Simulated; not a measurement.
# Hf3NbO: a trial structure relaxed, part 3 of 3

The task: take a trial cell of Hf3NbO to zero force and stress.

DFT PBE, scalar-relativistic, plane waves, PAW. Earlier steps stand in the parts before.

## 4. Relaxation on the finer mesh

The end of the coarse run is made exact in the group found at a tolerance of 0.06 Å and reduced to its primitive cell.

The input, input.yaml:

```yaml
crystal:
  lattice:
    - [3.323834366, 0.0, 0.0]
    - [0.0, 3.323834366, 0.0]
    - [0.0, 0.0, 7.8655255506]
  atoms:
    - { symbol: Hf, position: [0.5, 0.5, 0.2169658233] }
    - { symbol: Hf, position: [0.5, 0.5, 0.7830341767] }
    - { symbol: Hf, position: [0.0, 0.0, 0.5] }
    - { symbol: Nb, position: [0.0, 0.0, 0.0] }
    - { symbol: O, position: [0.5, 0.5, 0.5] }
basis:
  ecutwfc: 420
kpoints:
  mp_grid: { grid: [12, 12, 6] }
hamiltonian:
  xc: pbe
scf:
  occupations: { method: gaussian, width: 0.1 }
output:
  forces: true
  stress: true
  eigenvalues: true
relax:
  adjacent_minimum: "off"
  f_tol: 0.01
  max_steps: 80
  cell: { stress_tol: 0.05 }
```

On the command line:

```console
$ dft run input.yaml --threads 1 --pin off --max-ram 2560MiB --backend cpu --events-out ev --progress --plain --runs-dir out
```

The program printed:

```text
Warning: RAYON_NUM_THREADS=1 ignored (pool sized by the plan → 1); use --threads N
Engine: dft, x86_64-unknown-linux-gnu
Pseudopotentials: kind: paw
Pseudopotential: Hf, paw, valence charge 26, recommended cutoff 420 eV (normal), Hf.paw
Pseudopotential: Nb, paw, valence charge 13, recommended cutoff 420 eV (normal), Nb.paw
Pseudopotential: O, paw, valence charge 6, recommended cutoff 420 eV (normal), O.paw
Functional definition: PBE
  parameter kappa = 0.804
  parameter beta = 0.06672455060314922
  exchange = pbe_x(kappa = kappa, mu = beta*pi^2/3)
  correlation = pbe_c(beta = beta)
Crystal: 5 atoms, lattice volume = 86.897 Å³
Basis set: ecut = 420 eV, 1707 PW (Γ), exchange–correlation on 48×48×108 points (8 copies of the dense FFT grid, shifted against one another)
Bands: 59, of which v1, the nominal top of the filled ones, is band 49 counted from 1 (48 counted from 0)
Symmetry: 16 space group operations
Space group: P4/mmm (ITA 123), of the structure as read, at distance tolerance 4.4e-5 Å
k-points: 112 of 864
Non-local potential: Hf, projectors of the file, l = 0: 3, l = 1: 2, l = 2: 2, l = 3: 3
Non-local potential: Nb, projectors of the file, l = 0: 3, l = 1: 2, l = 2: 2, l = 3: 1
Non-local potential: O, projectors of the file, l = 0: 2, l = 1: 2, l = 2: 1
PAW form: soft (Blöchl's): semilocal exchange-correlation on the pseudo side does not see the compensation charge
PAW one-centre angular grid: Hf, 590 points (default); XC on 64 Gauss nodes
PAW one-centre angular grid: Nb, 590 points (default); XC on 64 Gauss nodes
PAW one-centre angular grid: O, 110 points (default); XC on 64 Gauss nodes
Initial density: superposition of atomic densities (neutral atoms: chi_scale 0, normalization atom), corrected by the library's trained network
Initial wavefunctions: pseudopotential atomic-orbital guess
Functional: x = pbe(κ = 0.804, μ = 0.2195149727645171), c = pbe(β = 0.06672455060314922)
SCF iter   1: F=—  HF=-52285.855510 eV  |F-HF|=—  |Δ(HF+E_count)|=         —  Δρ=6.79e-3  dr2=7.41e-2  ethr=1.77e-3  ⟨swp⟩=4.8  Hψ=19562  notcnv=0  defer=43
preconditioner: auto → Kerker (q_TF=auto, 2.779 Å⁻¹)  [metal: Δε(μ)=0.005 eV  Ē_g=17.771 eV  σ=0.100 eV  W_gap=0.03  n_scr=30 (ndim 8)  ℏωp=37.6 eV  f_vac=0.000  D(μ)=4.95/eV (n_scr^D=56)]
SCF iter   2: F=—  HF=-52285.848135 eV  |F-HF|=—  |Δ(HF+E_count)|=   7.38e-3  Δρ=3.86e-3  dr2=2.47e-2  ethr=7.64e-5  ⟨swp⟩=1.5  Hψ=7745  notcnv=0  defer=57
SCF iter   3: F=—  HF=-52285.844604 eV  |F-HF|=—  |Δ(HF+E_count)|=   3.53e-3  Δρ=9.22e-4  dr2=1.93e-3  ethr=2.54e-5  ⟨swp⟩=2.8  Hψ=11110  notcnv=0  defer=57
SCF iter   4: F=—  HF=-52285.843965 eV  |F-HF|=—  |Δ(HF+E_count)|=   6.39e-4  Δρ=5.57e-4  dr2=6.70e-4  ethr=1.99e-6  ⟨swp⟩=2.0  Hψ=11471  notcnv=0  defer=57
SCF iter   5: F=—  HF=-52285.843889 eV  |F-HF|=—  |Δ(HF+E_count)|=   7.62e-5  Δρ=2.07e-4  dr2=8.45e-5  ethr=6.90e-7  ⟨swp⟩=2.0  Hψ=8643  notcnv=0  defer=57
SCF iter   6: F=—  HF=-52285.844062 eV  |F-HF|=—  |Δ(HF+E_count)|=   1.73e-4  Δρ=6.08e-5  dr2=5.62e-6  ethr=8.71e-8  ⟨swp⟩=2.1  Hψ=8780  notcnv=0  defer=58
SCF iter   7: F=—  HF=-52285.844061 eV  |F-HF|=—  |Δ(HF+E_count)|=   5.84e-7  Δρ=2.10e-5  dr2=6.67e-7  ethr=5.79e-9  ⟨swp⟩=2.2  Hψ=11625  notcnv=0  defer=58
SCF iter   8: F=—  HF=-52285.844061 eV  |F-HF|=—  |Δ(HF+E_count)|=   4.43e-9  Δρ=1.28e-5  dr2=2.14e-7  ethr=1.03e-10  ⟨swp⟩=10.9  Hψ=33636  notcnv=0
SCF iter   9: F=-52285.844061 eV  HF=-52285.844061 eV  |F-HF|=2.03e-8  |Δ(HF+E_count)|=   2.07e-7  Δρ=4.44e-6  dr2=1.83e-8  ethr=1.03e-10  ⟨swp⟩=5.7  Hψ=26266  notcnv=0
SCF 1 converged in 9 iterations: F = -52285.844061 eV  dr2 = 1.83e-8
relax step   1: F+E_penalty+E_count = -52285.84406085 eV  Δ(F+E_penalty+E_count) = +0.000e0 eV  max|allowed force component| = 1.376e-1 eV/Å  Δτ_max = 0.0000 Å  P = +0.201 GPa  Ω = 86.897 Å³  (9 SCF iters, dr2 threshold 1.00e-7 eV, accepted)
Crystal: 5 atoms, lattice volume = 86.612 Å³
Basis set: ecut = 420 eV, 1681 PW (Γ), exchange–correlation on 48×48×108 points (8 copies of the dense FFT grid, shifted against one another)
Initial density: handed on by an earlier stage of this run
Initial wavefunctions: those handed on with the density
iter 1 solved again at ethr=1.12e-3 eV; its pass at ethr=3.10e-3 eV (dr2=1.09e0 eV) is discarded
SCF iter   1: F=—  HF=-52285.926449 eV  |F-HF|=—  |Δ(HF+E_count)|=         —  Δρ=1.26e-2  dr2=1.10e0  ethr=1.12e-3  ⟨swp⟩=1.3  Hψ=30161  notcnv=0
preconditioner: auto → Kerker (q_TF=auto, 2.780 Å⁻¹)  [metal: Δε(μ)=0.003 eV  Ē_g=17.715 eV  σ=0.100 eV  W_gap=0.02  n_scr=38 (ndim 8)  ℏωp=37.6 eV  f_vac=0.000  D(μ)=5.14/eV (n_scr^D=56)]
SCF iter   2: F=—  HF=-52285.879013 eV  |F-HF|=—  |Δ(HF+E_count)|=   4.74e-2  Δρ=7.31e-3  dr2=4.26e-1  ethr=1.12e-3  ⟨swp⟩=1.1  Hψ=6617  notcnv=0
SCF iter   3: F=—  HF=-52285.851109 eV  |F-HF|=—  |Δ(HF+E_count)|=   2.79e-2  Δρ=1.80e-3  dr2=1.17e-2  ethr=4.39e-4  ⟨swp⟩=2.1  Hψ=7719  notcnv=0  defer=2
SCF iter   4: F=—  HF=-52285.845633 eV  |F-HF|=—  |Δ(HF+E_count)|=   5.48e-3  Δρ=1.25e-3  dr2=3.54e-3  ethr=1.20e-5  ⟨swp⟩=2.8  Hψ=11808  notcnv=0  defer=9
SCF iter   5: F=—  HF=-52285.845086 eV  |F-HF|=—  |Δ(HF+E_count)|=   5.47e-4  Δρ=4.91e-4  dr2=4.05e-4  ethr=3.65e-6  ⟨swp⟩=2.0  Hψ=9660  notcnv=0  defer=9
SCF iter   6: F=—  HF=-52285.845160 eV  |F-HF|=—  |Δ(HF+E_count)|=   7.47e-5  Δρ=1.89e-4  dr2=5.62e-5  ethr=4.18e-7  ⟨swp⟩=2.0  Hψ=10354  notcnv=0  defer=9
SCF iter   7: F=—  HF=-52285.845134 eV  |F-HF|=—  |Δ(HF+E_count)|=   2.61e-5  Δρ=9.23e-5  dr2=1.95e-5  ethr=5.80e-8  ⟨swp⟩=2.0  Hψ=11506  notcnv=0  defer=9
SCF iter   8: F=—  HF=-52285.845132 eV  |F-HF|=—  |Δ(HF+E_count)|=   2.46e-6  Δρ=3.40e-5  dr2=1.20e-6  ethr=2.01e-8  ⟨swp⟩=2.0  Hψ=11579  notcnv=0  defer=9
SCF iter   9: F=-52285.845131 eV  HF=-52285.845131 eV  |F-HF|=1.43e-8  |Δ(HF+E_count)|=   6.21e-7  Δρ=6.88e-6  dr2=4.37e-8  ethr=5.15e-10  ⟨swp⟩=9.7  Hψ=30650  notcnv=0
the search or the solves at the SCF's close seem to have found levels that the self-consistency loop had missed (the run counts 1). By its estimate they hold under 1e-12 electrons; where the run keeps them, the occupations were computed again with them
SCF 2 converged in 9 iterations: F = -52285.845131 eV  dr2 = 4.37e-8
relax step   2: F+E_penalty+E_count = -52285.84513099 eV  Δ(F+E_penalty+E_count) = -1.070e-3 eV  max|allowed force component| = 3.596e-1 eV/Å  Δτ_max = 0.0473 Å  P = +0.920 GPa  Ω = 86.612 Å³  energy of the carried Pulay correction = +3.264e-4 eV  (9 SCF iters, dr2 threshold 5.00e-7 eV, accepted)
Crystal: 5 atoms, lattice volume = 87.168 Å³
Basis set: ecut = 420 eV, 1683 PW (Γ), exchange–correlation on 48×48×108 points (8 copies of the dense FFT grid, shifted against one another)
iter 1 solved again at ethr=4.46e-4 eV; its pass at ethr=3.10e-3 eV (dr2=4.33e-1 eV) is discarded
SCF iter   1: F=—  HF=-52285.882881 eV  |F-HF|=—  |Δ(HF+E_count)|=         —  Δρ=7.57e-3  dr2=4.30e-1  ethr=4.46e-4  ⟨swp⟩=1.3  Hψ=24648  notcnv=0
preconditioner: auto → Kerker (q_TF=auto, 2.777 Å⁻¹)  [metal: Δε(μ)=0.008 eV  Ē_g=17.754 eV  σ=0.100 eV  W_gap=0.05  n_scr=38 (ndim 8)  ℏωp=37.5 eV  f_vac=0.000  D(μ)=5.12/eV (n_scr^D=56)]
SCF iter   2: F=—  HF=-52285.864996 eV  |F-HF|=—  |Δ(HF+E_count)|=   1.79e-2  Δρ=4.33e-3  dr2=1.65e-1  ethr=4.44e-4  ⟨swp⟩=1.0  Hψ=6608  notcnv=0
SCF iter   3: F=—  HF=-52285.853878 eV  |F-HF|=—  |Δ(HF+E_count)|=   1.11e-2  Δρ=8.74e-4  dr2=2.50e-3  ethr=1.70e-4  ⟨swp⟩=1.3  Hψ=6646  notcnv=0
SCF iter   4: F=—  HF=-52285.853365 eV  |F-HF|=—  |Δ(HF+E_count)|=   5.13e-4  Δρ=6.83e-4  dr2=5.87e-4  ethr=2.58e-6  ⟨swp⟩=2.1  Hψ=12180  notcnv=0  defer=1
SCF iter   5: F=—  HF=-52285.853119 eV  |F-HF|=—  |Δ(HF+E_count)|=   2.45e-4  Δρ=2.37e-4  dr2=7.08e-5  ethr=6.05e-7  ⟨swp⟩=2.0  Hψ=11097  notcnv=0  defer=1
SCF iter   6: F=—  HF=-52285.853272 eV  |F-HF|=—  |Δ(HF+E_count)|=   1.53e-4  Δρ=6.90e-5  dr2=8.03e-6  ethr=7.30e-8  ⟨swp⟩=2.0  Hψ=11795  notcnv=0  defer=1
SCF iter   7: F=—  HF=-52285.853272 eV  |F-HF|=—  |Δ(HF+E_count)|=   4.78e-7  Δρ=4.45e-5  dr2=1.54e-6  ethr=8.28e-9  ⟨swp⟩=2.1  Hψ=11900  notcnv=0  defer=1
SCF iter   8: F=-52285.853269 eV  HF=-52285.853270 eV  |F-HF|=3.06e-7  |Δ(HF+E_count)|=   2.58e-6  Δρ=1.69e-5  dr2=2.87e-7  ethr=5.15e-10  ⟨swp⟩=7.9  Hψ=30332  notcnv=0
SCF 3 converged in 8 iterations: F = -52285.853269 eV  dr2 = 2.87e-7
relax step   3: F+E_penalty+E_count = -52285.85326934 eV  Δ(F+E_penalty+E_count) = -8.138e-3 eV  max|allowed force component| = 3.687e-2 eV/Å  Δτ_max = 0.0256 Å  P = -0.172 GPa  Ω = 87.168 Å³  energy of the carried Pulay correction = -3.080e-4 eV  (8 SCF iters, dr2 threshold 5.00e-7 eV, accepted)
[... 11 lines left out ...]
relax step   4: F+E_penalty+E_count = -52285.85406485 eV  Δ(F+E_penalty+E_count) = -7.955e-4 eV  max|allowed force component| = 2.988e-2 eV/Å  Δτ_max = 0.0011 Å  P = -0.048 GPa  Ω = 87.121 Å³  energy of the carried Pulay correction = -2.545e-4 eV  (6 SCF iters, dr2 threshold 5.00e-7 eV, accepted)
[... 11 lines left out ...]
relax step   5: F+E_penalty+E_count = -52285.85435211 eV  Δ(F+E_penalty+E_count) = -2.873e-4 eV  max|allowed force component| = 8.996e-4 eV/Å  Δτ_max = 0.0002 Å  P = -0.064 GPa  Ω = 87.167 Å³  energy of the carried Pulay correction = -3.073e-4 eV  (6 SCF iters, dr2 threshold 3.08e-7 eV, accepted)
[... 10 lines left out ...]
relax step   6: F+E_penalty+E_count = -52285.85440554 eV  Δ(F+E_penalty+E_count) = -5.343e-5 eV  max|allowed force component| = 2.418e-6 eV/Å  Δτ_max = 0.0001 Å  P = +0.004 GPa  Ω = 87.127 Å³  energy of the carried Pulay correction = -2.615e-4 eV  (6 SCF iters, dr2 threshold 1.18e-8 eV, accepted)
Initial wavefunctions: pseudopotential atomic-orbital guess (no wavefunctions were taken with the density)
iter 1 solved again at ethr=2.57e-8 eV; its pass at ethr=3.10e-3 eV (dr2=2.49e-5 eV) is discarded
SCF iter   1: F=—  HF=-52285.854479 eV  |F-HF|=—  |Δ(HF+E_count)|=         —  Δρ=8.16e-5  dr2=4.83e-7  ethr=2.57e-8  ⟨swp⟩=3.8  Hψ=40122  notcnv=0
preconditioner: auto → Kerker (q_TF=auto, 2.778 Å⁻¹)  [metal: Δε(μ)=0.023 eV  Ē_g=17.733 eV  σ=0.100 eV  W_gap=0.13  n_scr=38 (ndim 8)  ℏωp=37.5 eV  f_vac=0.000  D(μ)=4.71/eV (n_scr^D=54)]
SCF iter   2: F=—  HF=-52285.854648 eV  |F-HF|=—  |Δ(HF+E_count)|=   1.68e-4  Δρ=4.31e-5  dr2=1.49e-7  ethr=4.98e-10  ⟨swp⟩=3.1  Hψ=12858  notcnv=0
SCF iter   3: F=—  HF=-52285.854650 eV  |F-HF|=—  |Δ(HF+E_count)|=   1.89e-6  Δρ=5.02e-6  dr2=8.66e-9  ethr=1.53e-10  ⟨swp⟩=2.0  Hψ=11268  notcnv=0
SCF iter   4: F=—  HF=-52285.854650 eV  |F-HF|=—  |Δ(HF+E_count)|=   2.69e-9  Δρ=1.94e-6  dr2=1.62e-9  ethr=8.93e-12  ⟨swp⟩=2.9  Hψ=12360  notcnv=0
SCF iter   5: F=—  HF=-52285.854650 eV  |F-HF|=—  |Δ(HF+E_count)|=  5.17e-10  Δρ=1.09e-6  dr2=5.41e-10  ethr=1.67e-12  ⟨swp⟩=2.1  Hψ=9619  notcnv=0
SCF iter   6: F=—  HF=-52285.854650 eV  |F-HF|=—  |Δ(HF+E_count)|=  4.58e-10  Δρ=1.90e-7  dr2=5.04e-11  ethr=1.00e-12  ⟨swp⟩=2.0  Hψ=9428  notcnv=0
SCF iter   7: F=-52285.854650 eV  HF=-52285.854650 eV  |F-HF|=0.00e0  |Δ(HF+E_count)|=    0.00e0  Δρ=7.57e-8  dr2=3.82e-12  ethr=1.00e-12  ⟨swp⟩=5.3  Hψ=26991  notcnv=0
SCF 7 converged in 7 iterations: F = -52285.854650 eV  dr2 = 3.82e-12
relax step   7: F+E_penalty+E_count = -52285.85464961 eV  Δ(F+E_penalty+E_count) = -2.441e-4 eV  max|allowed force component| = 4.985e-4 eV/Å  Δτ_max = 0.0000 Å  P = +0.007 GPa  Ω = 87.127 Å³  stress off target by 1.21e-2 GPa  SCF on the basis re-selected at this cell (its energy is not comparable with the rows above)  (7 SCF iters)
basis re-selected at this cell: Δ(F+E_penalty+E_count) = -2.441e-4 eV, ΔP = +0.003 GPa vs the last step (what re-selecting the basis moved, of the pressure what is left beyond the Pulay correction that the steps carried, after the strain that the cell walked since its last selection, with what the two solves' SCF thresholds leave and, on support functions, any second-order correction that the steps lacked; it is no measure of the basis error at this ecutwfc). This SCF's stress stands 1.21e-2 GPa from its target on what of the cell is left free (relax.cell.stress_tol is 5.00e-2 GPa) and its largest allowed force component is 4.98e-4 eV/Å (relax.f_tol is 1.00e-2 eV/Å): within both
SCF converged after 7 iterations
Free energy (F): -52285.854650 eV
Harris-Foulkes:  -52285.854650 eV  (|F-HF|=0.00e0)
Internal energy: -52285.831110 eV  (E = F + TS)
E sigma→0 (E₀):  -52285.842880 eV
Entropy (-TS):   -0.023539 eV (-4.708 meV/atom)
Fermi energy:    19.950309 eV
--- Per-component energies (eV) ---
  E_band       = 119.877522
  E_kinetic    = 1843.820210
  E_local      = -16470.174419  (includes V_loc(G=0)·N_el)
  E_nonlocal   = -3564.484155
  E_hartree    = 7645.689790
  E_xc         = -1150.145460
  E_vxc        = -1106.808164  (∫ρ·V_xc dr)
  E_paw        = -24013.801024  (= ΣΔE_a)
  E_vpaw       = 4126.141884  (= ΣTr[D̂ρ^β])
  E_aug_tail   = 0.002434  (compensation charges beyond the density's cutoff)
  E_ewald      = -16576.738486
  E_smearing   = -0.023539  (= −TS)
  E_closure    = -0.000000  (closes the sum)
  Σ components = -52285.854650   (vs F -52285.854650, Δ=0.00e0)
--- Forces (eV/Å), atoms counted from 1 ---
  atom   1  Hf     0.00000000     0.00000000    -0.00049846
  atom   2  Hf    -0.00000000    -0.00000000     0.00049846
  atom   3  Hf    -0.00000000     0.00000000     0.00000000
  atom   4  Nb    -0.00000000     0.00000000     0.00000000
  atom   5  O     -0.00000000    -0.00000000     0.00000000
  max |Σ_I F_I| component: 1.08e-19 eV/Å
--- Stress (GPa, compression-positive) ---
        0.012118       0.000000      -0.000000
        0.000000       0.012118      -0.000000
       -0.000000      -0.000000      -0.002149
  P = ⅓ Tr σ = 0.0074 GPa (0.074 kbar)
--- Band table (eV; the first three rows and the last of 112) ---
  k-point 0: bands = ["-42.7581", "-41.4890", "-41.4827", "-34.0392", "-11.4669", "-11.4669", "-11.2148", "-10.5590", "-10.4657", "-10.3519", "-10.3519", "-10.0361", "-10.0361", "-9.9381", "-9.7055", "-9.7055", "-1.0788", "7.1738", "7.1738", "7.2940", "7.2985", "7.3331", "7.3422", "7.3422", "8.5248", "8.5428", "8.5500", "8.5509", "8.5509", "8.5606", "8.5641", "8.5651", "8.5651", "8.5707", "8.5850", "8.5850", "8.5874", "8.5874", "12.9296", "13.9187", "14.0966", "14.0966", "16.5740", "16.8418", "16.9061", "18.3493", "19.6144", "20.2278", "20.5959", "20.5959", "21.3328", "21.4266", "21.4266", "22.3206", "22.5898", "22.7857", "22.7857", "22.8761", "24.2814"]
  k-point 1: bands = ["-42.7581", "-41.4890", "-41.4826", "-34.0392", "-11.4668", "-11.4668", "-11.2160", "-10.5790", "-10.4320", "-10.3530", "-10.3530", "-10.0346", "-10.0346", "-9.9516", "-9.7061", "-9.7061", "-1.0755", "7.1737", "7.1737", "7.2940", "7.2985", "7.3331", "7.3422", "7.3422", "8.5201", "8.5484", "8.5503", "8.5518", "8.5518", "8.5602", "8.5643", "8.5643", "8.5643", "8.5705", "8.5850", "8.5850", "8.5874", "8.5874", "12.7891", "14.0972", "14.0972", "14.1323", "16.2680", "16.9585", "17.0208", "18.1466", "19.8625", "20.3804", "20.6216", "20.6216", "21.2951", "21.2951", "21.3526", "22.4080", "22.5242", "22.7351", "23.0088", "23.0088", "24.3778"]
  k-point 2: bands = ["-42.7581", "-41.4892", "-41.4825", "-34.0392", "-11.4667", "-11.4667", "-11.2184", "-10.6031", "-10.3773", "-10.3550", "-10.3550", "-10.0314", "-10.0314", "-9.9817", "-9.7073", "-9.7073", "-1.0688", "7.1737", "7.1737", "7.2940", "7.2985", "7.3330", "7.3422", "7.3422", "8.5140", "8.5512", "8.5541", "8.5541", "8.5563", "8.5593", "8.5621", "8.5621", "8.5647", "8.5701", "8.5850", "8.5850", "8.5872", "8.5872", "12.5827", "14.0986", "14.0986", "14.5843", "15.7299", "17.1076", "17.2300", "17.7880", "20.3146", "20.6551", "20.7008", "20.7008", "21.0565", "21.0565", "21.3966", "22.3993", "22.4094", "22.6694", "23.4862", "23.4862", "24.3092"]
  k-point 111: bands = ["-42.7373", "-41.4689", "-41.4635", "-34.0084", "-11.7137", "-11.7137", "-11.1148", "-10.7088", "-10.7088", "-10.3573", "-10.2766", "-10.2478", "-10.2475", "-10.2475", "-9.7751", "-9.7751", "-0.8791", "7.2022", "7.2022", "7.2763", "7.3190", "7.3233", "7.3233", "7.3549", "8.5259", "8.5444", "8.5444", "8.5476", "8.5476", "8.5574", "8.5612", "8.5787", "8.5828", "8.5841", "8.5841", "8.5847", "8.5848", "8.5848", "13.1796", "13.2490", "13.2490", "17.5047", "17.7684", "17.7951", "17.9743", "17.9743", "18.8433", "18.8433", "20.8258", "20.8258", "22.4380", "22.4380", "22.7632", "23.7717", "23.9420", "24.1559", "24.6368", "25.4388", "25.7285"]
--- Relaxed structure (6 steps of the walk, 6 accepted, 1 SCFs on fresh bases) ---
  F+E_penalty+E_count = -52285.85464961 eV   max|allowed force component| = 4.985e-4 eV/Å   (the final SCF, on the basis selected at the relaxed cell)
  cell:  # Å, volume = 87.1269 Å³
    - [3.3537589331126623, 1.174269365677483e-34, -3.495717291701422e-33]
    - [1.53558301665517e-34, 3.3537589331126623, -6.052003653876258e-34]
    - [-8.956279946709062e-33, -1.4321468560172012e-33, 7.746201089764227]
  atoms:
    - { symbol: Hf, position: [0.5, 0.5, 0.21410268958394477] }
    - { symbol: Hf, position: [0.5, 0.5, 0.7858973104160552] }
    - { symbol: Hf, position: [-7.923707030205362e-34, -3.558063447964504e-34, 0.5] }
    - { symbol: Nb, position: [-8.573749153547361e-35, 3.7844033619571567e-34, -1.7092445828740206e-19] }
    - { symbol: O, position: [0.5, 0.5, 0.5] }
```

Run time: 4.3 min. Hardware: 1 thread of Intel Xeon at 2.70GHz, shared host; peak memory 0.7 GiB.

The steps of the relaxation:

```
step  energy from step 1 (eV/cell)  largest force component (eV/Å)  pressure (GPa)  volume (Å³)
   1                        0.0000                          0.1376            0.20        86.90
   2                       -0.0011                          0.3596            0.92        86.61
   3                       -0.0092                          0.0369           -0.17        87.17
   4                       -0.0100                          0.0299           -0.05        87.12
   5                       -0.0103                          0.0009           -0.06        87.17
   6                       -0.0103                          0.0000            0.00        87.13
   7                       -0.0106                          0.0005            0.01        87.13
```

Step 1 is the start. Step 7 repeats the geometry before it on a plane-wave basis chosen anew for that cell, so its energy need not be comparable with the rows above.

|  | before | after | change |
| --- | --- | --- | --- |
| a (Å) | 3.324 | 3.354 | +0.9 % |
| b (Å) | 3.324 | 3.354 | +0.9 % |
| c (Å) | 7.866 | 7.746 | -1.5 % |
| volume (Å³/atom) | 17.38 | 17.43 | +0.3 % |
| shortest distance (Å) | 2.226 | 2.215 | -0.5 % |
| space group (0.01 Å) | P4/mmm | P4/mmm | same |

The run keeps the 16 symmetry operations of the start, so it could not have lowered the symmetry.

## 5. What came out

The summary covers parts 1 to 3. Changes of volume or cell count from the first structure of part 1.

| quantity | value |
| --- | --- |
| symmetry at the end (tolerance 0.05 Å) | space group P4/mmm (No. 123) |
| conventional cell | a = 3.354 Å, b = 3.354 Å, c = 7.746 Å, α = 90.00°, β = 90.00°, γ = 90.00° |
| volume | 17.43 Å³/atom |
| energy over the elements (uncorrected; H, N, O, F and Cl as molecules) | -0.90 eV/atom |
| gap on the mesh | none (metal) |

What this shows: The space group P4/mmm (No. 123) is kept, and the volume per atom shrinks by 8.4 % from the first guess. It lies below the elements, which doesn't yet make it stable: competing phases were not computed in this session. No finished test with a distortion of lower symmetry is shown, so the end may be a saddle point. Spin-orbit coupling is left out for Hf. Other magnetic orders were not searched.
